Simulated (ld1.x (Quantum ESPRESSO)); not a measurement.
**Ga: related potentials compared**

One potential is built and tested. Then a few of its settings are changed, to learn what that costs or gains.

Program: ld1.x (Quantum ESPRESSO) 7.5. Reference atom: LDA (PZ), scalar-relativistic, spherical and spin-unpolarised. All values are calculated.

## (1) The design

The settings as typed:

* element: gallium (Ga, Z = 31)
* type: norm-conserving Troullier–Martins (semilocal form)
* frozen core: [Ar]
* valence charge: 13
* reference configuration: 3d10 4s1.5 4p0 (charge +1.5)
* partial waves: 4s (bound): rc 1.45 bohr; 3d (bound): rc 0.75 bohr; 4p (bound, empty): rc 2.30 bohr
* local potential: the p channel
* core correction: not asked for

An earlier all-electron run gives the scale for the radii.

All-electron outer shells of the reference configuration (LDA (PZ), scalar-relativistic, ld1.x):

| shell | level (eV) | outermost node (bohr) | outermost maximum (bohr) |
| --- | --- | --- | --- |
| 3s | -161.69 | 0.27 | 0.56 |
| 3p | -112.91 | 0.24 | 0.56 |
| 3d | -33.59 | – | 0.53 |
| 4s | -21.47 | 0.80 | 1.81 |
| 4p | -13.56 | 0.86 | 2.21 |

## (2) Generation of the first potential

Input file Ga.in:

```
 &input
   title='Ga', zed=31., rel=1, dft='PZ', iswitch=3,
   config='[Ar] 3d10 4s1.5 4p0',
   nld=3, rlderiv=2.50, eminld=-4.0, emaxld=5.0, deld=0.02
 /
 &inputp
   pseudotype=1, tm=.true., lloc=1,
   nlcc=.false.,
   file_pseudopw='Ga.pp', file_wfcaegen='ae.wfc', file_wfcncgen='nc.wfc'
 /
3
4S  1  0   1.50   0.00  1.45  1.45  0.0
3D  3  2  10.00   0.00  0.75  0.75  0.0
4P  2  1   0.00   0.00  2.30  2.30  0.0
 &test
   configts(1)='3d10 4s1.5 4p0'
 /
```

Launch:

```console
$ ld1.x < Ga.in > Ga.out
```

Output in Ga.out (without the banner and most projector matrices):

```text
     Program LD1 v.7.5
     --------------------------- All-electron run ----------------------------

     Ga
     scalar relativistic calculation

     atomic number is 31.00
     dft =PZ   lsd =0 sic =0 latt =0  beta=0.20 tr2=1.0E-14
     Exchange-correlation= PZ
                           (   1   1   0   0   0   0   0)
     mesh =1205 r(mesh) = 101.09016 a.u. xmin = -7.00 dx = 0.01250
     1 Ry =  13.60569312 eV, c = 137.03599908

     n l     nl                  e(Ry)          e(Ha)          e(eV)
     1 0     1S 1( 2.00)      -751.5299      -375.7650    -10225.0852
     2 0     2S 1( 2.00)       -93.6559       -46.8280     -1274.2541
     2 1     2P 1( 6.00)       -81.7618       -40.8809     -1112.4254
     3 0     3S 1( 2.00)       -11.8838        -5.9419      -161.6870
     3 1     3P 1( 6.00)        -8.2989        -4.1495      -112.9128
     3 2     3D 1(10.00)        -2.4685        -1.2342       -33.5855
     4 0     4S 1( 1.50)        -1.5783        -0.7891       -21.4736
     4 1     4P 1( 0.00)        -0.9969        -0.4985       -13.5636

     final scf error:  4.3E-15 reached in  27 iterations

     Etot =   -3881.103708 Ry,   -1940.551854 Ha,  -52805.106026 eV

     Ekin =    3945.639406 Ry,    1972.819703 Ha,   53683.158931 eV
     Encl =   -9328.669348 Ry,   -4664.334674 Ha, -126923.012394 eV
     Eh   =    1646.456967 Ry,     823.228484 Ha,   22401.188237 eV
     Exc  =    -144.530733 Ry,     -72.265366 Ha,   -1966.440799 eV

     normalization and overlap integrals

     s(1S/1S) =  1.000000  <r> =   0.0487  <r2> =    0.0032  r(max) =   0.0319
     s(2S/2S) =  1.000000  <r> =   0.2182  <r2> =    0.0562  r(max) =   0.1833
     s(2P/2P) =  1.000000  <r> =   0.1909  <r2> =    0.0447  r(max) =   0.1464
     s(3S/3S) =  1.000000  <r> =   0.6532  <r2> =    0.4930  r(max) =   0.5647
     s(3P/3P) =  1.000000  <r> =   0.6799  <r2> =    0.5458  r(max) =   0.5647
     s(3D/3D) =  1.000000  <r> =   0.8036  <r2> =    0.8406  r(max) =   0.5305
     s(4S/4S) =  1.000000  <r> =   2.1286  <r2> =    5.1751  r(max) =   1.8058
     s(4P/4P) =  1.000000  <r> =   2.6239  <r2> =    7.9218  r(max) =   2.2056

     ------------------------ End of All-electron run ------------------------

     --------------------- Generating NC pseudopotential ---------------------

      Generating local pot.: lloc=1, matching radius rcloc =   2.3000

      Wfc   4S  rcut= 1.442  Using Troullier-Martins method

      Wfc   3D  rcut= 0.753  Using Troullier-Martins method

     ------------------- End of pseudopotential generation -------------------

     [... the all-electron block is printed once more ...]


     Computing logarithmic derivative in   2.51502
     Computing logarithmic derivative in   2.51502
     Computing the partial wave expansion
     R is outside the sphere for l=    0 j= 0.00
       no projector for channel:   1
     R is outside the sphere for l=    2 j= 0.00

     ---------------------- Testing the pseudopotential ----------------------

     Ga
     scalar relativistic calculation

     atomic number is 31.00   valence charge is 13.00
     dft =PZ   lsd =0 sic =0 latt =0  beta=0.20 tr2=1.0E-14
     mesh =1205 r(mesh) = 101.09016 xmin = -7.00 dx = 0.01250

     n l     nl             e AE (Ry)        e PS (Ry)    De AE-PS (Ry)
     3 2     3D   1(10.00)       -2.46849       -2.46846       -0.00003
     1 0     4S   1( 1.50)       -1.57828       -1.57828       -0.00000
     2 1     4P   1( 0.00)       -0.99691       -0.99691        0.00000

     eps = 2.4E-15  iter =  8

     Etot =   -3881.103708 Ry,   -1940.551854 Ha,  -52805.106026 eV
     Etotps =  -152.984444 Ry,     -76.492222 Ha,   -2081.459403 eV

     Ekin =     242.274104 Ry,     121.137052 Ha,    3296.307113 eV
     Encl =    -259.386644 Ry,    -129.693322 Ha,   -3529.135072 eV
     Ehrt =     132.104511 Ry,      66.052256 Ha,    1797.373441 eV
     Ecxc =     -19.544423 Ry,      -9.772212 Ha,    -265.915425 eV
     Epseu=    -248.431993 Ry,    -124.215997 Ha,   -3380.089459 eV

     ---------------------- End of pseudopotential test ----------------------
```

Wall time 5.5 s (1 thread, shared host). This counts the later configuration tests of the new file too.

Partial waves on a coarse radial grid (AE all-electron, PS pseudo):

| r (bohr) | 4s AE | 4s PS | 4p AE | 4p PS |
| --- | --- | --- | --- | --- |
| 0.115 | 0.1846 | 0.0375 | 0.1676 | 0.0037 |
| 0.230 | 0.0803 | 0.0745 | 0.0077 | 0.0150 |
| 0.345 | -0.2139 | 0.1107 | -0.1922 | 0.0336 |
| 0.460 | -0.3480 | 0.1463 | -0.2774 | 0.0595 |
| 0.575 | -0.3110 | 0.1823 | -0.2568 | 0.0925 |
| 0.690 | -0.1746 | 0.2214 | -0.1730 | 0.1324 |
| 0.805 | 0.0002 | 0.2677 | -0.0604 | 0.1786 |
| 0.920 | 0.1764 | 0.3259 | 0.0596 | 0.2304 |
| 1.035 | 0.3352 | 0.3995 | 0.1753 | 0.2868 |
| 1.150 | 0.4685 | 0.4865 | 0.2807 | 0.3461 |
| 1.265 | 0.5742 | 0.5764 | 0.3729 | 0.4062 |
| 1.380 | 0.6535 | 0.6535 | 0.4514 | 0.4647 |
| 1.495 | 0.7090 | 0.7090 | 0.5162 | 0.5190 |
| 1.610 | 0.7437 | 0.7437 | 0.5680 | 0.5667 |
| 1.725 | 0.7609 | 0.7609 | 0.6079 | 0.6060 |
| 1.840 | 0.7637 | 0.7637 | 0.6371 | 0.6358 |
| 1.955 | 0.7549 | 0.7549 | 0.6566 | 0.6562 |
| 2.070 | 0.7370 | 0.7370 | 0.6678 | 0.6677 |
| 2.185 | 0.7120 | 0.7120 | 0.6716 | 0.6716 |
| 2.300 | 0.6819 | 0.6819 | 0.6691 | 0.6691 |
| 2.415 | 0.6482 | 0.6482 | 0.6612 | 0.6612 |
| 2.530 | 0.6120 | 0.6120 | 0.6489 | 0.6489 |
| 2.645 | 0.5746 | 0.5746 | 0.6328 | 0.6328 |
| 2.760 | 0.5367 | 0.5367 | 0.6138 | 0.6138 |
| 2.875 | 0.4991 | 0.4991 | 0.5925 | 0.5925 |
| 2.990 | 0.4621 | 0.4621 | 0.5694 | 0.5694 |

## (3) Configuration tests

Input file Ga.test.in:

```
 &input
   title='Ga', zed=31., rel=1, dft='PZ', iswitch=2,
   config='[Ar] 3d10 4s1.5 4p0'
 /
 &test
   file_pseudo='Ga.pp', nconf=10,
   configts(1)='3d10 4s1.5 4p0',
   configts(2)='3d10 4s2 4p1',
   configts(3)='3d10 4s2 4p0',
   configts(4)='3d10 4s1 4p0',
   configts(5)='3d10 4s1 4p2',
   configts(6)='3d10 4s2 4p1.3',
   configts(7)='3d10 4s0 4p3',
   configts(8)='3d10 4s2 4p0.5',
   configts(9)='3d10 4s1.5 4p0', lsdts(9)=1,
   configts(10)='3d10 4s2 4p1', lsdts(10)=1
 /
```

Launch:

```console
$ ld1.x < Ga.test.in > Ga.test.out
```

Ga.test.out, the pseudopotential blocks:

```text
     ---------------------- Testing the pseudopotential ----------------------

     Ga
     scalar relativistic calculation

     atomic number is 31.00   valence charge is 13.00
     dft =PZ   lsd =0 sic =0 latt =0  beta=0.20 tr2=1.0E-14
     mesh =1205 r(mesh) = 101.09016 xmin = -7.00 dx = 0.01250

     n l     nl             e AE (Ry)        e PS (Ry)    De AE-PS (Ry)
     3 2     3D   1(10.00)       -2.46849       -2.46846       -0.00003
     1 0     4S   1( 1.50)       -1.57828       -1.57828       -0.00000
     2 1     4P   1( 0.00)       -0.99691       -0.99691        0.00000

     eps = 3.8E-15  iter = 23

     Etot =   -3881.103708 Ry,   -1940.551854 Ha,  -52805.106026 eV
     Etotps =  -152.984443 Ry,     -76.492221 Ha,   -2081.459378 eV

     Ekin =     242.274106 Ry,     121.137053 Ha,    3296.307144 eV
     Encl =    -259.386643 Ry,    -129.693322 Ha,   -3529.135066 eV
     Ehrt =     132.104511 Ry,      66.052255 Ha,    1797.373435 eV
     Ecxc =     -19.544423 Ry,      -9.772212 Ha,    -265.915424 eV
     Epseu=    -248.431994 Ry,    -124.215997 Ha,   -3380.089466 eV

     ---------------------- End of pseudopotential test ----------------------

     ---------------------- Testing the pseudopotential ----------------------

     Ga
     scalar relativistic calculation

     atomic number is 31.00   valence charge is 13.00
     dft =PZ   lsd =0 sic =0 latt =0  beta=0.20 tr2=1.0E-14
     mesh =1205 r(mesh) = 101.09016 xmin = -7.00 dx = 0.01250

     n l     nl             e AE (Ry)        e PS (Ry)    De AE-PS (Ry)
     3 2     3D   1(10.00)       -1.42594       -1.43329        0.00736  !
     1 0     4S   1( 2.00)       -0.67431       -0.67476        0.00045
     2 1     4P   1( 1.00)       -0.20125       -0.20141        0.00016

     eps = 7.0E-15  iter = 24

     Etot =   -3882.236433 Ry,   -1941.118217 Ha,  -52820.517539 eV
     Etotps =  -154.117529 Ry,     -77.058765 Ha,   -2096.875806 eV
     dEtot_ae =      -1.132725 Ry
     dEtot_ps =      -1.133087 Ry,   Delta E=       0.000361 Ry

     Ekin =     241.928598 Ry,     120.964299 Ha,    3291.606267 eV
     Encl =    -272.986948 Ry,    -136.493474 Ha,   -3714.176639 eV
     Ehrt =     144.602244 Ry,      72.301122 Ha,    1967.413752 eV
     Ecxc =     -20.195183 Ry,     -10.097591 Ha,    -274.769457 eV
     Epseu=    -247.466241 Ry,    -123.733120 Ha,   -3366.949729 eV

     ---------------------- End of pseudopotential test ----------------------

     ---------------------- Testing the pseudopotential ----------------------

     Ga
     scalar relativistic calculation

     atomic number is 31.00   valence charge is 13.00
     dft =PZ   lsd =0 sic =0 latt =0  beta=0.20 tr2=1.0E-14
     mesh =1205 r(mesh) = 101.09016 xmin = -7.00 dx = 0.01250

     n l     nl             e AE (Ry)        e PS (Ry)    De AE-PS (Ry)
     3 2     3D   1(10.00)       -2.03975       -2.04313        0.00338
     1 0     4S   1( 2.00)       -1.22440       -1.22472        0.00032
     2 1     4P   1( 0.00)       -0.68392       -0.68403        0.00011

     eps = 9.5E-15  iter = 30

     Etot =   -3881.803644 Ry,   -1940.901822 Ha,  -52814.629149 eV
     Etotps =  -153.684540 Ry,     -76.842270 Ha,   -2090.984687 eV
     dEtot_ae =      -0.699937 Ry
     dEtot_ps =      -0.700097 Ry,   Delta E=       0.000161 Ry

     Ekin =     241.783330 Ry,     120.891665 Ha,    3289.629796 eV
     Encl =    -264.971335 Ry,    -132.485668 Ha,   -3605.118677 eV
     Ehrt =     137.060120 Ry,      68.530060 Ha,    1864.797937 eV
     Ecxc =     -19.822388 Ry,      -9.911194 Ha,    -269.697331 eV
     Epseu=    -247.734267 Ry,    -123.867133 Ha,   -3370.596412 eV

     ---------------------- End of pseudopotential test ----------------------

     ---------------------- Testing the pseudopotential ----------------------

     Ga
     scalar relativistic calculation

     atomic number is 31.00   valence charge is 13.00
     dft =PZ   lsd =0 sic =0 latt =0  beta=0.20 tr2=1.0E-14
     mesh =1205 r(mesh) = 101.09016 xmin = -7.00 dx = 0.01250

     n l     nl             e AE (Ry)        e PS (Ry)    De AE-PS (Ry)
     3 2     3D   1(10.00)       -2.92056       -2.91660       -0.00396
     1 0     4S   1( 1.00)       -1.94604       -1.94558       -0.00045
     2 1     4P   1( 0.00)       -1.32582       -1.32569       -0.00013

     eps = 3.5E-15  iter = 22

     Etot =   -3880.223214 Ry,   -1940.111607 Ha,  -52793.126303 eV
     Etotps =  -152.103971 Ry,     -76.051986 Ha,   -2069.479953 eV
     dEtot_ae =       0.880493 Ry
     dEtot_ps =       0.880471 Ry,   Delta E=       0.000022 Ry

     Ekin =     242.857808 Ry,     121.428904 Ha,    3304.248805 eV
     Encl =    -253.507778 Ry,    -126.753889 Ha,   -3449.149025 eV
     Ehrt =     127.079108 Ry,      63.539554 Ha,    1728.999340 eV
     Ecxc =     -19.262725 Ry,      -9.631363 Ha,    -262.082725 eV
     Epseu=    -249.270384 Ry,    -124.635192 Ha,   -3391.496348 eV

     ---------------------- End of pseudopotential test ----------------------

     ---------------------- Testing the pseudopotential ----------------------

     Ga
     scalar relativistic calculation

     atomic number is 31.00   valence charge is 13.00
     dft =PZ   lsd =0 sic =0 latt =0  beta=0.20 tr2=1.0E-14
     mesh =1205 r(mesh) = 101.09016 xmin = -7.00 dx = 0.01250

     n l     nl             e AE (Ry)        e PS (Ry)    De AE-PS (Ry)
     3 2     3D   1(10.00)       -1.56301       -1.57006        0.00705  !
     1 0     4S   1( 1.00)       -0.75559       -0.75584        0.00025
     2 1     4P   1( 2.00)       -0.25722       -0.25733        0.00011

     eps = 8.7E-15  iter = 24

     Etot =   -3881.750424 Ry,   -1940.875212 Ha,  -52813.905050 eV
     Etotps =  -153.631262 Ry,     -76.815631 Ha,   -2090.259806 eV
     dEtot_ae =      -0.646716 Ry
     dEtot_ps =      -0.646820 Ry,   Delta E=       0.000103 Ry

     Ekin =     242.890859 Ry,     121.445429 Ha,    3304.698487 eV
     Encl =    -271.207125 Ry,    -135.603562 Ha,   -3689.960915 eV
     Ehrt =     142.992512 Ry,      71.496256 Ha,    1945.512238 eV
     Ecxc =     -20.077880 Ry,     -10.038940 Ha,    -273.173472 eV
     Epseu=    -248.229628 Ry,    -124.114814 Ha,   -3377.336143 eV

     ---------------------- End of pseudopotential test ----------------------

     ---------------------- Testing the pseudopotential ----------------------

     Ga
     scalar relativistic calculation

     atomic number is 31.00   valence charge is 13.00
     dft =PZ   lsd =0 sic =0 latt =0  beta=0.20 tr2=1.0E-14
     mesh =1205 r(mesh) = 101.09016 xmin = -7.00 dx = 0.01250

     n l     nl             e AE (Ry)        e PS (Ry)    De AE-PS (Ry)
     3 2     3D   1(10.00)       -1.28283       -1.29062        0.00778  !
     1 0     4S   1( 2.00)       -0.54028       -0.54071        0.00043
     2 1     4P   1( 1.30)       -0.08481       -0.08494        0.00013

     eps = 8.6E-15  iter = 20

     Etot =   -3882.278890 Ry,   -1941.139445 Ha,  -52821.095197 eV
     Etotps =  -154.160036 Ry,     -77.080018 Ha,   -2097.454144 eV
     dEtot_ae =      -1.175182 Ry
     dEtot_ps =      -1.175594 Ry,   Delta E=       0.000411 Ry

     Ekin =     241.968631 Ry,     120.984316 Ha,    3292.150943 eV
     Encl =    -274.854474 Ry,    -137.427237 Ha,   -3739.585622 eV
     Ehrt =     146.456491 Ry,      73.228246 Ha,    1992.642077 eV
     Ecxc =     -20.281382 Ry,     -10.140691 Ha,    -275.942261 eV
     Epseu=    -247.449303 Ry,    -123.724652 Ha,   -3366.719282 eV

     ---------------------- End of pseudopotential test ----------------------

     ---------------------- Testing the pseudopotential ----------------------

     Ga
     scalar relativistic calculation

     atomic number is 31.00   valence charge is 13.00
     dft =PZ   lsd =0 sic =0 latt =0  beta=0.20 tr2=1.0E-14
     mesh =1205 r(mesh) = 101.09016 xmin = -7.00 dx = 0.01250

     n l     nl             e AE (Ry)        e PS (Ry)    De AE-PS (Ry)
     3 2     3D   1(10.00)       -1.68592       -1.69330        0.00738  !
     1 0     4S   1( 0.00)       -0.82530       -0.82530       -0.00000
     2 1     4P   1( 3.00)       -0.30515       -0.30516        0.00001

     eps = 3.0E-15  iter = 26

     Etot =   -3881.240954 Ry,   -1940.620477 Ha,  -52806.973355 eV
     Etotps =  -153.121687 Ry,     -76.560843 Ha,   -2083.326684 eV
     dEtot_ae =      -0.137246 Ry
     dEtot_ps =      -0.137244 Ry,   Delta E=      -0.000002 Ry

     Ekin =     243.922538 Ry,     121.961269 Ha,    3318.735204 eV
     Encl =    -269.618687 Ry,    -134.809343 Ha,   -3668.349114 eV
     Ehrt =     141.575202 Ry,      70.787601 Ha,    1926.228749 eV
     Ecxc =     -19.979855 Ry,      -9.989927 Ha,    -271.839776 eV
     Epseu=    -249.020885 Ry,    -124.510443 Ha,   -3388.101747 eV

     ---------------------- End of pseudopotential test ----------------------

     ---------------------- Testing the pseudopotential ----------------------

     Ga
     scalar relativistic calculation

     atomic number is 31.00   valence charge is 13.00
     dft =PZ   lsd =0 sic =0 latt =0  beta=0.20 tr2=1.0E-14
     mesh =1205 r(mesh) = 101.09016 xmin = -7.00 dx = 0.01250

     n l     nl             e AE (Ry)        e PS (Ry)    De AE-PS (Ry)
     3 2     3D   1(10.00)       -1.71083       -1.71668        0.00586  !
     1 0     4S   1( 2.00)       -0.93361       -0.93401        0.00041
     2 1     4P   1( 0.50)       -0.42800       -0.42815        0.00015

     eps = 9.8E-15  iter = 19

     Etot =   -3882.080586 Ry,   -1941.040293 Ha,  -52818.397136 eV
     Etotps =  -153.961582 Ry,     -76.980791 Ha,   -2094.754042 eV
     dEtot_ae =      -0.976879 Ry
     dEtot_ps =      -0.977140 Ry,   Delta E=       0.000261 Ry

     Ekin =     241.852632 Ry,     120.926316 Ha,    3290.572692 eV
     Encl =    -269.267258 Ry,    -134.633629 Ha,   -3663.567681 eV
     Ehrt =     141.028800 Ry,      70.514400 Ha,    1918.794573 eV
     Ecxc =     -20.020920 Ry,     -10.010460 Ha,    -272.398491 eV
     Epseu=    -247.554836 Ry,    -123.777418 Ha,   -3368.155134 eV

     ---------------------- End of pseudopotential test ----------------------

     ---------------------- Testing the pseudopotential ----------------------

     Ga
     scalar relativistic calculation

     atomic number is 31.00   valence charge is 13.00
     dft =PZ   lsd =1 sic =0 latt =0  beta=0.20 tr2=1.0E-14
     mesh =1205 r(mesh) = 101.09016 xmin = -7.00 dx = 0.01250

     n l     nl             e AE (Ry)        e PS (Ry)    De AE-PS (Ry)
     3 2     3D   1( 5.00)       -2.47143       -2.47139       -0.00004
     1 0     4S   1( 1.00)       -1.59578       -1.59644        0.00066
     2 1     4P   1( 0.00)       -1.01240       -1.01285        0.00044
     3 2     3D   2( 5.00)       -2.46399       -2.46387       -0.00012
     1 0     4S   2( 0.50)       -1.55808       -1.55728       -0.00080
     2 1     4P   2( 0.00)       -0.97887       -0.97833       -0.00053

     eps = 8.8E-15  iter = 16

     Etot =   -3881.108399 Ry,   -1940.554200 Ha,  -52805.169859 eV
     Etotps =  -152.989319 Ry,     -76.494659 Ha,   -2081.525720 eV
     dEtot_ae =      -0.004692 Ry
     dEtot_ps =      -0.004876 Ry,   Delta E=       0.000184 Ry

     Ekin =     117.774642 Ry,      58.887321 Ha,    1602.405634 eV
     Encl =    -259.394887 Ry,    -129.697443 Ha,   -3529.247225 eV
     Ehrt =     132.112528 Ry,      66.056264 Ha,    1797.482516 eV
     Ecxc =     -19.550349 Ry,      -9.775174 Ha,    -265.996043 eV
     Epseu=    -123.931253 Ry,     -61.965627 Ha,   -1686.170603 eV

     ---------------------- End of pseudopotential test ----------------------

     ---------------------- Testing the pseudopotential ----------------------

     Ga
     scalar relativistic calculation

     atomic number is 31.00   valence charge is 13.00
     dft =PZ   lsd =1 sic =0 latt =0  beta=0.20 tr2=1.0E-14
     mesh =1205 r(mesh) = 101.09016 xmin = -7.00 dx = 0.01250

     n l     nl             e AE (Ry)        e PS (Ry)    De AE-PS (Ry)
     3 2     3D   1( 5.00)       -1.42382       -1.43060        0.00678  !
     1 0     4S   1( 1.00)       -0.68927       -0.69007        0.00080
     2 1     4P   1( 1.00)       -0.21672       -0.21702        0.00030
     3 2     3D   2( 5.00)       -1.41908       -1.42682        0.00774  !
     1 0     4S   2( 1.00)       -0.65009       -0.64995       -0.00014
     2 1     4P   2( 0.00)       -0.17653       -0.17640       -0.00014

     eps = 7.7E-15  iter = 22

     Etot =   -3882.246271 Ry,   -1941.123136 Ha,  -52820.651397 eV
     Etotps =  -154.127477 Ry,     -77.063738 Ha,   -2097.011151 eV
     dEtot_ae =      -1.142564 Ry
     dEtot_ps =      -1.143034 Ry,   Delta E=       0.000471 Ry

     Ekin =     117.955885 Ry,      58.977943 Ha,    1604.871575 eV
     Encl =    -273.045756 Ry,    -136.522878 Ha,   -3714.976765 eV
     Ehrt =     144.657902 Ry,      72.328951 Ha,    1968.171028 eV
     Ecxc =     -20.209690 Ry,     -10.104845 Ha,    -274.966844 eV
     Epseu=    -123.485818 Ry,     -61.742909 Ha,   -1680.110145 eV

     ---------------------- End of pseudopotential test ----------------------
```

Excitation and ionisation energies from 3d10 4s1.5 4p0, with the error of the potential. Spin-polarised rows fill open shells by Hund's rule and count from the unpolarised reference. The frozen-core shift comes from a second all-electron run, not shown, with the core orbitals held at their reference shape; it is that run's ΔE less the relaxed one.

```csv
valence configuration,charge,ΔE all-electron (eV),error AE − PS (meV),frozen-core shift (meV)
3d10 4s2 4p1,0,-15.412,+4.9,-1.1
3d10 4s2 4p0,+1,-9.523,+2.2,-0.7
3d10 4s1 4p0,+2,11.980,+0.3,+1.5
3d10 4s1 4p2,0,-8.799,+1.4,-1.0
3d10 4s2 4p1.3,-0.3,-15.989,+5.6,-1.1
3d10 4s0 4p3,0,-1.867,0.0,-0.4
3d10 4s2 4p0.5,+0.5,-13.291,+3.6,-1.0
3d10 4s1.5 4p0 (spin-polarised),+1.5,-0.064,+2.5,+0.1
3d10 4s2 4p1 (spin-polarised),0,-15.545,+6.4,-1.1
```

[end of part 1 of 2]
